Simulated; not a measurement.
# TmO: from a guess to a relaxed structure, part 2 of 2

Where does this trial cell of TmO go when cell and atoms are let free?

DFT PBE, scalar-relativistic, plane waves, PAW; 4f electrons in the core of a trivalent norm-conserving potential. The steps go on from the part before.

### Step 4. Relaxation on the finer mesh

The end of the coarse run is made exact in the group found at a tolerance of 0.06 Å and reduced to its primitive cell.

Contents of input.yaml:

```yaml
crystal:
  lattice:
    - [2.9161292125, 0.0, 0.0]
    - [0.0, 2.9161292125, 0.0]
    - [0.0, 0.0, 2.9161292125]
  atoms:
    - { symbol: Tm, position: [0.5, 0.5, 0.5] }
    - { symbol: O, position: [0.0, 0.0, 0.0] }
basis:
  ecutwfc: 690
kpoints:
  mp_grid: { grid: [18, 18, 18] }
hamiltonian:
  xc: pbe
  pseudopotentials:
    kind: paw
    paw: { Tm: "pseudopotentials/pbe/nc/lanthanide_3plus/Tm.nc.paw" }
scf:
  occupations: { method: gaussian, width: 0.1 }
output:
  forces: true
  stress: true
  eigenvalues: true
relax:
  adjacent_minimum: "off"
  f_tol: 0.01
  max_steps: 80
  cell: { stress_tol: 0.05 }
```

On the command line:

```console
$ dft run input.yaml --threads 1 --pin off --max-ram 2560MiB --backend cpu --events-out ev --progress --plain --runs-dir out
```

Output:

```text
Warning: RAYON_NUM_THREADS=1 ignored (pool sized by the plan → 1); use --threads N
Tm: read from a norm-conserving record beside PAW files; such a site has no one-centre terms, and under a hybrid no exact exchange with its core (scaled_semilocal), whatever hamiltonian.pseudopotentials.frozen_core_exchange says
Engine: dft, aarch64-unknown-linux-gnu
Pseudopotentials: kind: paw
Pseudopotential: Tm, nc, valence charge 11, recommended cutoff 680.284656 eV (normal), <dir>
Pseudopotential: O, paw, valence charge 6, recommended cutoff 420 eV (normal), O.paw
Functional definition: PBE
  parameter kappa = 0.804
  parameter beta = 0.06672455060314922
  exchange = pbe_x(kappa = kappa, mu = beta*pi^2/3)
  correlation = pbe_c(beta = beta)
Crystal: 2 atoms, lattice volume = 24.798 Å³
Basis set: ecut = 690 eV, 1021 PW (Γ), exchange–correlation on 50×50×50 points (8 copies of the dense FFT grid, shifted against one another)
Bands: 13, of which v1, the nominal top of the filled ones, is band 9 counted from 1 (8 counted from 0)
Symmetry: 48 space group operations
Space group: Pm-3m (ITA 221), of the structure as read, at distance tolerance 2.9e-5 Å
k-points: 220 of 5832
Non-local potential: Tm, projectors of the file, l = 0: 2, l = 1: 2, l = 2: 2, l = 3: 1
Non-local potential: O, projectors of the file, l = 0: 2, l = 1: 2, l = 2: 1
PAW form: soft (Blöchl's): semilocal exchange-correlation on the pseudo side does not see the compensation charge
PAW one-centre angular grid: O, 110 points (default); XC on 64 Gauss nodes
Initial density: superposition of atomic densities (chi_scale 0.1, normalization cell, long waves kept (reshape's long-wave potential 0.00 eV rms))
Initial wavefunctions: pseudopotential atomic-orbital guess
Functional: x = pbe(κ = 0.804, μ = 0.2195149727645171), c = pbe(β = 0.06672455060314922)
SCF iter   1: F=—  HF=-1817.680038 eV  |F-HF|=—  |Δ(HF+E_count)|=         —  Δρ=1.20e-1  dr2=3.38e0  ethr=3.10e-3  ⟨swp⟩=5.1  Hψ=14135  notcnv=0
preconditioner: auto → none  [metal: Δε(μ)=0.009 eV  Ē_g=19.079 eV  σ=0.100 eV  W_gap=0.05  n_scr=6 (ndim 8)  ℏωp=28.9 eV  f_vac=0.000  D(μ)=1.40/eV (n_scr^D=18)  sad-step TF]
SCF iter   2: F=—  HF=-1817.215931 eV  |F-HF|=—  |Δ(HF+E_count)|=   4.64e-1  Δρ=6.46e-2  dr2=1.10e0  ethr=3.10e-3  ⟨swp⟩=2.0  Hψ=5528  notcnv=0  defer=77
SCF iter   3: F=—  HF=-1816.973251 eV  |F-HF|=—  |Δ(HF+E_count)|=   2.43e-1  Δρ=4.47e-3  dr2=4.59e-3  ethr=3.10e-3  ⟨swp⟩=2.9  Hψ=4954  notcnv=0  defer=77
SCF iter   4: F=—  HF=-1816.972881 eV  |F-HF|=—  |Δ(HF+E_count)|=   3.70e-4  Δρ=8.05e-4  dr2=1.41e-4  ethr=2.70e-5  ⟨swp⟩=2.4  Hψ=5794  notcnv=0  defer=77
SCF iter   5: F=—  HF=-1816.972856 eV  |F-HF|=—  |Δ(HF+E_count)|=   2.50e-5  Δρ=1.82e-4  dr2=9.64e-6  ethr=8.28e-7  ⟨swp⟩=1.9  Hψ=3304  notcnv=0  defer=77
SCF iter   6: F=—  HF=-1816.972964 eV  |F-HF|=—  |Δ(HF+E_count)|=   1.07e-4  Δρ=1.31e-5  dr2=4.86e-8  ethr=5.88e-10  ⟨swp⟩=5.8  Hψ=13744  notcnv=0
SCF iter   7: F=-1816.972964 eV  HF=-1816.972964 eV  |F-HF|=3.62e-11  |Δ(HF+E_count)|=   2.04e-8  Δρ=7.50e-7  dr2=4.19e-11  ethr=2.86e-10  ⟨swp⟩=2.1  Hψ=10263  notcnv=0
SCF 1 converged in 7 iterations: F = -1816.972964 eV  dr2 = 4.19e-11
relax step   1: F+E_penalty+E_count = -1816.97296368 eV  Δ(F+E_penalty+E_count) = +0.000e0 eV  max|allowed force component| = 6.521e-29 eV/Å  Δτ_max = 0.0000 Å  P = -1.030 GPa  Ω = 24.798 Å³  (7 SCF iters, dr2 threshold 1.00e-7 eV, accepted)
Crystal: 2 atoms, lattice volume = 24.545 Å³
Initial density: handed on by an earlier stage of this run
Initial wavefunctions: those handed on with the density
iter 1 solved again at ethr=5.44e-7 eV; its pass at ethr=3.10e-3 eV (dr2=9.25e-5 eV) is discarded
SCF iter   1: F=—  HF=-1816.974011 eV  |F-HF|=—  |Δ(HF+E_count)|=         —  Δρ=5.63e-4  dr2=8.02e-5  ethr=5.44e-7  ⟨swp⟩=2.0  Hψ=17891  notcnv=0
preconditioner: auto → none  [metal: Δε(μ)=0.003 eV  Ē_g=19.560 eV  σ=0.100 eV  W_gap=0.02  n_scr=6 (ndim 8)  ℏωp=29.0 eV  f_vac=0.000  D(μ)=1.13/eV (n_scr^D=6)]
SCF iter   2: F=—  HF=-1816.974094 eV  |F-HF|=—  |Δ(HF+E_count)|=   8.31e-5  Δρ=2.66e-4  dr2=1.04e-5  ethr=4.72e-7  ⟨swp⟩=1.3  Hψ=2982  notcnv=0
SCF iter   3: F=—  HF=-1816.974094 eV  |F-HF|=—  |Δ(HF+E_count)|=   5.21e-8  Δρ=4.29e-5  dr2=2.07e-7  ethr=6.14e-8  ⟨swp⟩=2.3  Hψ=3805  notcnv=0
iter 4 did not close the SCF: its close was put off for the readings that it lacked (scf_convergence_deferred on its scf_iter line)
SCF iter   4: F=-1816.974094 eV  HF=-1816.974094 eV  |F-HF|=2.34e-9  |Δ(HF+E_count)|=   1.67e-7  Δρ=8.44e-6  dr2=1.17e-8  ethr=1.22e-9  ⟨swp⟩=2.5  Hψ=4086  notcnv=0
iter 5 did not close the SCF: its close was put off for the readings that it lacked (scf_convergence_deferred on its scf_iter line)
SCF iter   5: F=-1816.974094 eV  HF=-1816.974094 eV  |F-HF|=7.80e-11  |Δ(HF+E_count)|=   6.03e-9  Δρ=6.54e-7  dr2=1.16e-10  ethr=6.88e-11  ⟨swp⟩=2.0  Hψ=3771  notcnv=0
SCF iter   6: F=-1816.974094 eV  HF=-1816.974094 eV  |F-HF|=2.27e-13  |Δ(HF+E_count)|=  2.36e-11  Δρ=8.88e-8  dr2=3.80e-13  ethr=1.00e-12  ⟨swp⟩=1.0  Hψ=8425  notcnv=0
SCF 2 converged in 6 iterations: F = -1816.974094 eV  dr2 = 3.80e-13
relax step   2: F+E_penalty+E_count = -1816.97409401 eV  Δ(F+E_penalty+E_count) = -1.130e-3 eV  max|allowed force component| = 1.203e-29 eV/Å  Δτ_max = 0.0000 Å  P = +0.455 GPa  Ω = 24.545 Å³  energy of the carried Pulay correction = +6.647e-4 eV  (6 SCF iters, dr2 threshold 2.00e-7 eV, accepted)
Crystal: 2 atoms, lattice volume = 24.622 Å³
iter 1 solved again at ethr=4.93e-8 eV; its pass at ethr=3.10e-3 eV (dr2=8.38e-6 eV) is discarded
SCF iter   1: F=—  HF=-1816.973899 eV  |F-HF|=—  |Δ(HF+E_count)|=         —  Δρ=1.71e-4  dr2=7.32e-6  ethr=4.93e-8  ⟨swp⟩=2.0  Hψ=17366  notcnv=0
preconditioner: auto → none  [metal: Δε(μ)=0.006 eV  Ē_g=19.543 eV  σ=0.100 eV  W_gap=0.04  n_scr=6 (ndim 8)  ℏωp=29.0 eV  f_vac=0.000  D(μ)=1.14/eV (n_scr^D=6)]
SCF iter   2: F=—  HF=-1816.973999 eV  |F-HF|=—  |Δ(HF+E_count)|=   9.93e-5  Δρ=8.09e-5  dr2=9.71e-7  ethr=4.30e-8  ⟨swp⟩=1.3  Hψ=2970  notcnv=0
iter 3 did not close the SCF: its close was put off for the readings that it lacked (scf_convergence_deferred on its scf_iter line)
SCF iter   3: F=-1816.973999 eV  HF=-1816.973999 eV  |F-HF|=1.39e-8  |Δ(HF+E_count)|=   1.79e-9  Δρ=1.26e-5  dr2=1.80e-8  ethr=5.71e-9  ⟨swp⟩=2.3  Hψ=3826  notcnv=0
iter 4 did not close the SCF: its close was put off for the readings that it lacked (scf_convergence_deferred on its scf_iter line)
SCF iter   4: F=-1816.973999 eV  HF=-1816.973999 eV  |F-HF|=1.67e-10  |Δ(HF+E_count)|=   1.50e-8  Δρ=2.49e-6  dr2=1.04e-9  ethr=1.06e-10  ⟨swp⟩=2.6  Hψ=4126  notcnv=0
iter 5 did not close the SCF: its close was put off for the readings that it lacked (scf_convergence_deferred on its scf_iter line)
SCF iter   5: F=-1816.973999 eV  HF=-1816.973999 eV  |F-HF|=4.77e-12  |Δ(HF+E_count)|=  5.09e-10  Δρ=1.82e-7  dr2=7.92e-12  ethr=6.12e-12  ⟨swp⟩=2.0  Hψ=3766  notcnv=0
SCF iter   6: F=-1816.973999 eV  HF=-1816.973999 eV  |F-HF|=2.27e-13  |Δ(HF+E_count)|=  2.05e-12  Δρ=2.88e-8  dr2=3.93e-14  ethr=1.00e-12  ⟨swp⟩=1.0  Hψ=6600  notcnv=0
SCF 3 converged in 6 iterations: F = -1816.973999 eV  dr2 = 3.93e-14
relax step   3: F+E_penalty+E_count = -1816.97399861 eV  Δ(F+E_penalty+E_count) = +9.541e-5 eV  max|allowed force component| = 6.738e-31 eV/Å  Δτ_max = 0.0000 Å  P = -0.006 GPa  Ω = 24.622 Å³  energy of the carried Pulay correction = +4.617e-4 eV  (6 SCF iters, dr2 threshold 2.00e-7 eV, accepted)
Initial wavefunctions: pseudopotential atomic-orbital guess (no wavefunctions were taken with the density)
iter 1 solved again at ethr=3.25e-7 eV; its pass at ethr=3.10e-3 eV (dr2=5.53e-5 eV) is discarded
SCF iter   1: F=—  HF=-1816.973447 eV  |F-HF|=—  |Δ(HF+E_count)|=         —  Δρ=3.84e-5  dr2=2.17e-8  ethr=3.25e-7  ⟨swp⟩=3.1  Hψ=21815  notcnv=0
eigensolver tolerance schedule: the retry pair's looser diagonalisation over-reported the residual by 2550.39 of it (diagonalisation noise at 0.37 of the residual, at the tolerance the schedule requests for it); recorded, not acted on — ethr = c·dr2/N_el stays at c = 1.0e-1
preconditioner: auto → none  [metal: Δε(μ)=0.006 eV  Ē_g=19.542 eV  σ=0.100 eV  W_gap=0.03  n_scr=6 (ndim 8)  ℏωp=29.0 eV  f_vac=0.000  D(μ)=1.14/eV (n_scr^D=6)]
SCF iter   2: F=—  HF=-1816.973548 eV  |F-HF|=—  |Δ(HF+E_count)|=   1.02e-4  Δρ=1.90e-5  dr2=5.24e-9  ethr=1.28e-10  ⟨swp⟩=2.2  Hψ=4791  notcnv=0
SCF iter   3: F=—  HF=-1816.973548 eV  |F-HF|=—  |Δ(HF+E_count)|=   2.50e-8  Δρ=9.90e-7  dr2=7.39e-11  ethr=3.08e-11  ⟨swp⟩=2.1  Hψ=4405  notcnv=0
iter 4 did not close the SCF: its close was put off for the readings that it lacked (scf_convergence_deferred on its scf_iter line)
SCF iter   4: F=-1816.973548 eV  HF=-1816.973548 eV  |F-HF|=3.87e-12  |Δ(HF+E_count)|=  2.11e-11  Δρ=2.70e-7  dr2=3.37e-12  ethr=1.00e-12  ⟨swp⟩=1.4  Hψ=3232  notcnv=0
iter 5 did not close the SCF: its close was put off for the readings that it lacked (scf_convergence_deferred on its scf_iter line)
SCF iter   5: F=-1816.973548 eV  HF=-1816.973548 eV  |F-HF|=2.27e-13  |Δ(HF+E_count)|=  3.41e-12  Δρ=9.14e-8  dr2=3.60e-13  ethr=1.00e-12  ⟨swp⟩=1.0  Hψ=2860  notcnv=0
iter 6 did not close the SCF: its close was put off for the readings that it lacked (scf_convergence_deferred on its scf_iter line)
SCF iter   6: F=-1816.973548 eV  HF=-1816.973548 eV  |F-HF|=0.00e0  |Δ(HF+E_count)|=  1.14e-12  Δρ=3.11e-9  dr2=8.42e-16  ethr=1.00e-12  ⟨swp⟩=1.0  Hψ=2860  notcnv=0
iter 7 did not close the SCF: its close was put off for the readings that it lacked (scf_convergence_deferred on its scf_iter line)
SCF iter   7: F=-1816.973548 eV  HF=-1816.973548 eV  |F-HF|=2.27e-13  |Δ(HF+E_count)|=  4.55e-13  Δρ=4.69e-10  dr2=5.89e-17  ethr=1.00e-12  ⟨swp⟩=1.0  Hψ=2860  notcnv=0
SCF iter   8: F=-1816.973548 eV  HF=-1816.973548 eV  |F-HF|=4.55e-13  |Δ(HF+E_count)|=    0.00e0  Δρ=1.39e-10  dr2=3.64e-18  ethr=1.00e-12  ⟨swp⟩=1.6  Hψ=6853  notcnv=0
SCF 4 converged in 8 iterations: F = -1816.973548 eV  dr2 = 3.64e-18
relax step   4: F+E_penalty+E_count = -1816.97354817 eV  Δ(F+E_penalty+E_count) = +4.504e-4 eV  max|allowed force component| = 1.331e-30 eV/Å  Δτ_max = 0.0000 Å  P = -0.034 GPa  Ω = 24.622 Å³  stress off target by 3.42e-2 GPa  SCF on the basis re-selected at this cell (its energy is not comparable with the rows above)  (8 SCF iters)
basis re-selected at this cell: Δ(F+E_penalty+E_count) = +4.504e-4 eV, ΔP = -0.028 GPa vs the last step (what re-selecting the basis moved, of the pressure what is left beyond the Pulay correction that the steps carried, after the strain that the cell walked since its last selection, with what the two solves' SCF thresholds leave and, on support functions, any second-order correction that the steps lacked; it is no measure of the basis error at this ecutwfc). This SCF's stress stands 3.42e-2 GPa from its target on what of the cell is left free (relax.cell.stress_tol is 5.00e-2 GPa) and its largest allowed force component is 1.33e-30 eV/Å (relax.f_tol is 1.00e-2 eV/Å): within both
SCF converged after 8 iterations
Free energy (F): -1816.973548 eV
Harris-Foulkes:  -1816.973548 eV  (|F-HF|=4.55e-13)
Internal energy: -1816.967868 eV  (E = F + TS)
E sigma→0 (E₀):  -1816.970708 eV
Entropy (-TS):   -0.005680 eV (-2.840 meV/atom)
Fermi energy:    16.899382 eV
--- Per-component energies (eV) ---
  E_band       = -51.623287
  E_kinetic    = 495.088835
  E_local      = -619.302209  (includes V_loc(G=0)·N_el)
  E_nonlocal   = 29.803040
  E_hartree    = 193.899069
  E_xc         = -394.303855
  E_vxc        = -309.721908  (∫ρ·V_xc dr)
  E_paw        = -157.748682  (= ΣΔE_a)
  E_vpaw       = -35.289431  (= ΣTr[D̂ρ^β])
  E_aug_tail   = 0.000249  (compensation charges beyond the density's cutoff)
  E_ewald      = -1364.404314
  E_smearing   = -0.005680  (= −TS)
  E_closure    = -0.000000  (closes the sum)
  Σ components = -1816.973548   (vs F -1816.973548, Δ=0.00e0)
--- Forces (eV/Å), atoms counted from 1 ---
  atom   1  Tm     0.00000000    -0.00000000    -0.00000000
  atom   2  O     -0.00000000     0.00000000     0.00000000
  max |Σ_I F_I| component: 2.60e-30 eV/Å
--- Stress (GPa, compression-positive) ---
       -0.034241       0.000000      -0.000000
        0.000000      -0.034241       0.000000
       -0.000000       0.000000      -0.034241
  P = ⅓ Tr σ = -0.0342 GPa (-0.342 kbar)
--- Band table (eV; the first three rows and the last of 220) ---
  k-point 0: bands = ["-36.3013", "-8.5256", "-8.5256", "-8.5256", "-3.8678", "12.4700", "12.4700", "12.4700", "14.8035", "14.8035", "16.8692", "23.8885", "23.8885"]
  k-point 1: bands = ["-36.2975", "-8.5983", "-8.5204", "-8.5204", "-3.8151", "12.2370", "12.4486", "12.4486", "14.8347", "15.0152", "17.0630", "23.8328", "23.8328"]
  k-point 2: bands = ["-36.2864", "-8.7987", "-8.5054", "-8.5054", "-3.6701", "11.6865", "12.3866", "12.3866", "14.9260", "15.5651", "17.5729", "23.6827", "23.6827"]
  k-point 219: bands = ["-35.9313", "-9.5985", "-9.5985", "-9.5985", "-2.5290", "8.8699", "8.8699", "8.8699", "21.8914", "21.8914", "21.8914", "26.8770", "26.8770"]
--- Relaxed structure (3 steps of the walk, 3 accepted, 1 SCFs on fresh bases) ---
  F+E_penalty+E_count = -1816.97354817 eV   max|allowed force component| = 1.331e-30 eV/Å   (the final SCF, on the basis selected at the relaxed cell)
  cell:  # Å, volume = 24.6222 Å³
    - [2.909213383868593, 1.1234591342258874e-34, 1.6049416203226962e-35]
    - [1.1234591342258874e-34, 2.909213383868593, 1.6049416203226965e-35]
    - [2.0864241064195054e-34, 0.0, 2.909213383868593]
  atoms:
    - { symbol: Tm, position: [0.5, 0.5, 0.5] }
    - { symbol: O, position: [4.4029369163543987e-35, 2.5027798735416136e-48, -1.1007342290888501e-35] }
```

Run time: 30 s. Hardware: 1 thread of Arm Neoverse V2, shared host; peak memory 0.39 GiB.

Relaxation path:

```csv
step,E - E(step 1) (eV/cell),largest force component (eV/Å),pressure (GPa),volume (Å³)
1,0.0000,0.0000,-1.03,24.80
2,-0.0011,0.0000,0.46,24.55
3,-0.0010,0.0000,-0.01,24.62
4,-0.0006,0.0000,-0.03,24.62
```

Step 1 is the start. Step 4 repeats the geometry before it on a plane-wave basis chosen anew for that cell, so its energy need not be comparable with the rows above.

|  | before | after | change |
| --- | --- | --- | --- |
| a (Å) | 2.916 | 2.909 | -0.2 % |
| b (Å) | 2.916 | 2.909 | -0.2 % |
| c (Å) | 2.916 | 2.909 | -0.2 % |
| volume (Å³/atom) | 12.40 | 12.31 | -0.7 % |
| shortest distance (Å) | 2.525 | 2.519 | -0.2 % |
| space group (0.01 Å) | Pm-3m | Pm-3m | same |

The run keeps the 48 symmetry operations of the start, so it could not have lowered the symmetry.

### Step 5. Outcome

What follows sums up all 2 parts. Changes of volume or cell count from the first structure of part 1.

| quantity | value |
| --- | --- |
| symmetry at the end (tolerance 0.05 Å) | space group Pm-3m (No. 221) |
| conventional cell | a = 2.909 Å, b = 2.909 Å, c = 2.909 Å, α = 90.00°, β = 90.00°, γ = 90.00° |
| volume | 12.31 Å³/atom |
| energy over the elements (uncorrected; H, N, O, F and Cl as molecules) | -2.07 eV/atom |
| gap on the mesh | none (metal) |

The space group Pm-3m (No. 221) is kept, and the volume per atom shrinks by 28.7 % from the first guess. A negative formation energy is needed for stability but isn't enough; other structures and compounds were not set against it here. No finished test with a distortion of lower symmetry is shown, so the end may be a saddle point. The runs treat Tm without spin-orbit coupling. The final runs have no spin polarisation, so a magnetic state may lie lower. The lanthanide's 4f electrons sit in the core of its potential, so it is trivalent by construction and shows no f bands or moments.

